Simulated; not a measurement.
**Bi (fcc type): a single-point run**

Aim: a sound single-point run of Bi (fcc type).

Method: DFT, LDA, PAW with the program's default frozen-core files, scalar-relativistic.

## 1. Starting point

It takes space group Fm-3m (No. 225, cubic). Conventional cell: a = 4.908 Å, b = 4.908 Å, c = 4.908 Å, α = 90.00°, β = 90.00°, γ = 90.00°. Around Bi (site symmetry m-3m) lie 12 Bi at 3.47 Å.

The input asks for a charge of -6 e on the cell.

Coordinates:

```
Bi
1.0
     0.00000    2.45387    2.45387
     2.45387    0.00000    2.45387
     2.45387    2.45387    0.00000
Bi
1
Cartesian
  0.0000 0.0000 0.0000
```

## 2. The run

input.yaml

```yaml
crystal:
  lattice:
    - [0.0, 2.4538671174, 2.4538671174]
    - [2.4538671174, 0.0, 2.4538671174]
    - [2.4538671174, 2.4538671174, 0.0]
  atoms:
    - { symbol: Bi, position: [0.0, 0.0, 0.0] }
kpoints:
  mp_grid: { grid: [14, 14, 14] }
  band_path:
    path:
      - [0.0, 0.0, 0.0]
      - [0.5, 0.0, 0.5]
      - [0.625, 0.25, 0.625]
      - [0.375, 0.375, 0.75]
      - [0.0, 0.0, 0.0]
      - [0.5, 0.5, 0.5]
      - [0.5, 0.25, 0.75]
      - [0.5, 0.0, 0.5]
    npoints: 8
scf:
  occupations: { method: fermi_dirac, width: 0.1 }
  max_iter: 80
hamiltonian:
  xc: lda
  pseudopotentials: { kind: paw }
output:
  forces: true
  stress: true
  eigenvalues: true
  populations: true
total_charge: -6
```

Command:

```console
$ dft run input.yaml --threads 1 --pin off --max-ram 2048MiB --backend cpu --events-out ev --progress --plain --runs-dir out
```

The log of the run:

```text
Engine: dft
Pseudopotentials: kind: paw
Pseudopotential: Bi, paw, valence charge 15, recommended cutoff 420 eV (normal)
Functional definition: SPW92
  exchange = slater_x
  correlation = pw_c
Crystal: 1 atoms, lattice volume = 29.552 Å³
Basis set: ecut = 420 eV, 561 PW (Γ)
Bands: 15, of which v1, the nominal top of the filled ones, is band 11 counted from 1 (10 counted from 0)
Symmetry: 48 space group operations
Space group: Fm-3m (ITA 225), of the structure as read, at distance tolerance 3.1e-5 Å
k-points: 104 of 2744
Non-local potential: Bi, projectors of the file, l = 0: 2, l = 1: 2, l = 2: 2, l = 3: 2
PAW form: soft (Blöchl's): semilocal exchange-correlation on the pseudo side does not see the compensation charge
PAW frozen core: Bi, regenerated for the run's functional, and the local potential with it (the file was generated under x = pbe(κ = 0.804, μ = 0.2195149727645171), c = pbe(β = 0.06672455060314922))
PAW one-centre angular grid: Bi, 590 points (default); XC on 64 Gauss nodes
Initial density: superposition of atomic densities (neutral atoms scaled as one to the charged cell's electrons: chi_scale 0, normalization atom), corrected by the library's trained network
Initial wavefunctions: pseudopotential atomic-orbital guess
Functional: x = slater, c = lda
SCF iter   1: F=—  HF=-12134.805331 eV  |F-HF|=—  |Δ(HF+E_count)|=         —  Δρ=1.14e0  dr2=4.80e2  ethr=1.77e-3  ⟨swp⟩=5.6  Hψ=8183  notcnv=0
preconditioner: auto → Kerker (q_TF=auto, 2.577 Å⁻¹)  [metal: Δε(μ)=0.069 eV  Ē_g=13.847 eV  σ=0.100 eV  W_gap=0.17  n_scr=14 (ndim 8)  ℏωp=31.3 eV  f_vac=0.000  D(μ)=0.55/eV (n_scr^D=0)]
SCF iter   2: F=—  HF=-12002.273848 eV  |F-HF|=—  |Δ(HF+E_count)|=    1.33e2  Δρ=2.76e-1  dr2=3.64e1  ethr=1.77e-3  ⟨swp⟩=5.4  Hψ=7103  notcnv=0  defer=1
SCF iter   3: F=—  HF=-11992.498322 eV  |F-HF|=—  |Δ(HF+E_count)|=    9.78e0  Δρ=1.22e-1  dr2=7.25e0  ethr=1.77e-3  ⟨swp⟩=4.5  Hψ=5941  notcnv=0  defer=3
SCF iter   4: F=—  HF=-11989.795597 eV  |F-HF|=—  |Δ(HF+E_count)|=    2.70e0  Δρ=1.12e-2  dr2=2.19e-2  ethr=1.77e-3  ⟨swp⟩=5.8  Hψ=5308  notcnv=0  defer=13
SCF iter   5: F=—  HF=-11989.806479 eV  |F-HF|=—  |Δ(HF+E_count)|=   1.09e-2  Δρ=3.65e-3  dr2=5.22e-3  ethr=1.04e-4  ⟨swp⟩=2.1  Hψ=3693  notcnv=0  defer=3
SCF iter   6: F=—  HF=-11989.804545 eV  |F-HF|=—  |Δ(HF+E_count)|=   1.93e-3  Δρ=9.96e-4  dr2=3.51e-4  ethr=2.49e-5  ⟨swp⟩=2.3  Hψ=2122  notcnv=0  defer=3
SCF iter   7: F=—  HF=-11989.804431 eV  |F-HF|=—  |Δ(HF+E_count)|=   1.15e-4  Δρ=2.07e-4  dr2=1.08e-5  ethr=1.67e-6  ⟨swp⟩=2.5  Hψ=2486  notcnv=0  defer=4
SCF iter   8: F=—  HF=-11989.804435 eV  |F-HF|=—  |Δ(HF+E_count)|=   4.08e-6  Δρ=5.18e-5  dr2=8.86e-7  ethr=5.14e-8  ⟨swp⟩=2.7  Hψ=2819  notcnv=0  defer=3
SCF iter   9: F=-11989.804434 eV  HF=-11989.804434 eV  |F-HF|=2.28e-8  |Δ(HF+E_count)|=   3.35e-7  Δρ=8.99e-6  dr2=2.98e-8  ethr=4.76e-10  ⟨swp⟩=9.2  Hψ=11216  notcnv=0
SCF 1 converged in 9 iterations: F = -11989.804434 eV  dr2 = 2.98e-8
NSCF: frozen V_eff on 57 k-points
SCF converged after 9 iterations
Free energy (F): -11989.804434 eV
Harris-Foulkes:  -11989.804434 eV  (|F-HF|=2.28e-8)
Internal energy: -11989.773424 eV  (E = F + TS)
E sigma→0 (E₀):  -11989.788929 eV
Entropy (-TS):   -0.031011 eV (-31.011 meV/atom)
Fermi energy:    19.634234 eV
--- Per-component energies (eV) ---
  E_band       = 0.649469
  E_kinetic    = 411.562035
  E_local      = -1323.142608  (includes V_loc(G=0)·N_el)
  E_nonlocal   = 590.173512
  E_hartree    = 422.331195
  E_xc         = -218.949213
  E_vxc        = -233.324883  (∫ρ·V_xc dr)
  E_paw        = -10358.357454  (= ΣΔE_a)
  E_vpaw       = -289.287579  (= ΣTr[D̂ρ^β])
  E_aug_tail   = -0.000534  (compensation charges beyond the density's cutoff)
  E_ewald      = -1513.385474
  E_core_change = -0.004885  (= ΣΔE_core)
  E_smearing   = -0.031011  (= −TS)
  E_closure    = -0.000000  (closes the sum)
  E_deformation_potential = -104.305662  (in the stress; not in F)
  Σ components = -11989.804434   (vs F -11989.804434, Δ=0.00e0)
--- Forces (eV/Å), atoms counted from 1 ---
  atom   1  Bi    -0.00000000    -0.00000000    -0.00000000
  max |Σ_I F_I| component: 4.27e-31 eV/Å
--- Stress (GPa, compression-positive) ---
       68.170403       0.000000      -0.000000
        0.000000      68.170403      -0.000000
        0.000000      -0.000000      68.170403
  P = ⅓ Tr σ = 68.1704 GPa (681.704 kbar)
--- Band table (eV; the first three rows and the last of 104) ---
  k-point 0: bands = ["-11.2859", "-11.2859", "-11.2859", "-11.1844", "-11.1844", "-3.4193", "15.9530", "15.9530", "15.9530", "18.8687", "19.6445", "21.2294", "21.2294", "21.2294", "23.6687"]
  k-point 1: bands = ["-11.2855", "-11.2804", "-11.2804", "-11.1846", "-11.1846", "-3.3221", "14.7378", "15.8299", "15.8299", "18.5475", "20.2846", "21.4506", "21.4506", "22.4435", "23.1000"]
  k-point 2: bands = ["-11.2846", "-11.2679", "-11.2679", "-11.1822", "-11.1822", "-3.0314", "12.5616", "15.5191", "15.5191", "18.1306", "21.3342", "21.9360", "21.9360", "21.9851", "22.5969"]
  k-point 103: bands = ["-11.2722", "-11.2712", "-11.1964", "-11.1422", "-11.0579", "1.4643", "6.8002", "7.7993", "8.9110", "18.8609", "19.9029", "22.1969", "22.2430", "29.2461", "29.8526"]
--- Löwdin populations: 1 site ---
  site symbol       q [e]
     0     Bi     17.8556
  spilling = 0.149733 (of n_electrons = 21.000000)
```

Run time: 4.3 s. Hardware: 1 thread of Arm Neoverse V2, shared host; peak memory 0.31 GiB.

## 3. Can this be trusted?

This run ends as converged. It gives a pressure of 68 GPa, which is large; a structure far from rest gives such values too, whatever the setting.

In the input, total_charge is -6. The net charge is not the one intended, so the run treats another number of electrons.

To check: delete total_charge (the default then holds).

## 4. Second run, to compare

Other changes include scf.max_iter, output requests.

Changes to input.yaml since step 2:

```diff
@@ -22,3 +22,2 @@
   occupations: { method: fermi_dirac, width: 0.1 }
-  max_iter: 80
 hamiltonian:
@@ -31,2 +30,2 @@
   populations: true
-total_charge: -6
+  dos: { projected: true, de: 0.2, e_range: [-14, 8] }
```

Command:

```console
$ dft run input.yaml --threads 1 --pin off --max-ram 2048MiB --backend cpu --events-out ev --progress --plain --runs-dir out
```

Excerpt of the output:

```text
[...]
Basis set: ecut = 420 eV, 561 PW (Γ)
[...]
k-points: 104 of 2744
[...]
SCF iter   1: F=—  HF=-12085.711960 eV  |F-HF|=—  |Δ(HF+E_count)|=         —  Δρ=2.95e-3  dr2=1.30e-3  ethr=1.77e-3  ⟨swp⟩=5.1  Hψ=7137  notcnv=0
preconditioner: auto → none  [metal: Δε(μ)=0.134 eV  Ē_g=24.411 eV  σ=0.100 eV  W_gap=0.32  n_scr=8 (ndim 8)  ℏωp=26.5 eV  f_vac=0.000  D(μ)=0.87/eV (n_scr^D=8)  sad-step TF]
SCF iter   2: F=—  HF=-12085.711233 eV  |F-HF|=—  |Δ(HF+E_count)|=   7.27e-4  Δρ=1.82e-3  dr2=5.24e-4  ethr=8.68e-6  ⟨swp⟩=2.5  Hψ=2804  notcnv=0
[...]
SCF iter   5: F=—  HF=-12085.711113 eV  |F-HF|=—  |Δ(HF+E_count)|=   3.44e-6  Δρ=6.17e-5  dr2=1.08e-6  ethr=4.79e-8  ⟨swp⟩=2.1  Hψ=2014  notcnv=0
SCF iter   6: F=-12085.711112 eV  HF=-12085.711112 eV  |F-HF|=5.45e-8  |Δ(HF+E_count)|=   6.20e-7  Δρ=1.37e-5  dr2=4.64e-8  ethr=6.67e-10  ⟨swp⟩=5.0  Hψ=5983  notcnv=0
[...]
SCF converged after 6 iterations
Free energy (F): -12085.711112 eV
[...]
E sigma→0 (E₀):  -12085.697165 eV
[...]
Fermi energy:    12.378903 eV
[...]
  P = ⅓ Tr σ = -0.0031 GPa (-0.031 kbar)
[...]
```

Wall time 2.7 s (1 thread of Arm Neoverse V2, shared host); peak memory 0.3 GiB.

| run | ending | energy change | pressure (GPa) | gap (eV) | force (eV/Å) | cycles | time |
| --- | --- | --- | --- | --- | --- | --- | --- |
| first try | converged | not comparable | 68.2 | 0.00 | 0.00 | 9 | 4.3 s |
| second try | converged | - | 0.0 | 0.00 | 0.00 | 6 | 2.7 s |

## 5. Results

| quantity | value |
| --- | --- |
| first try | converged, 9 SCF cycles |
| fault in the input | wrong charge |
| second try | converged, 6 SCF cycles |
| energy (zero set by the potentials) | -12085.7111 eV |
| pressure | 0.00 GPa |
| gap on the mesh | none (metal on this mesh) |
| largest force | 0.000 eV/Å |

Both runs converge, but their results differ; on mending, the pressure goes from 68.2 to 0.0 GPa. Only the second answers the question as it was meant.

In a charged cell the pressure and stress hold a term of the neutralising background, so they aren't those of the solid.
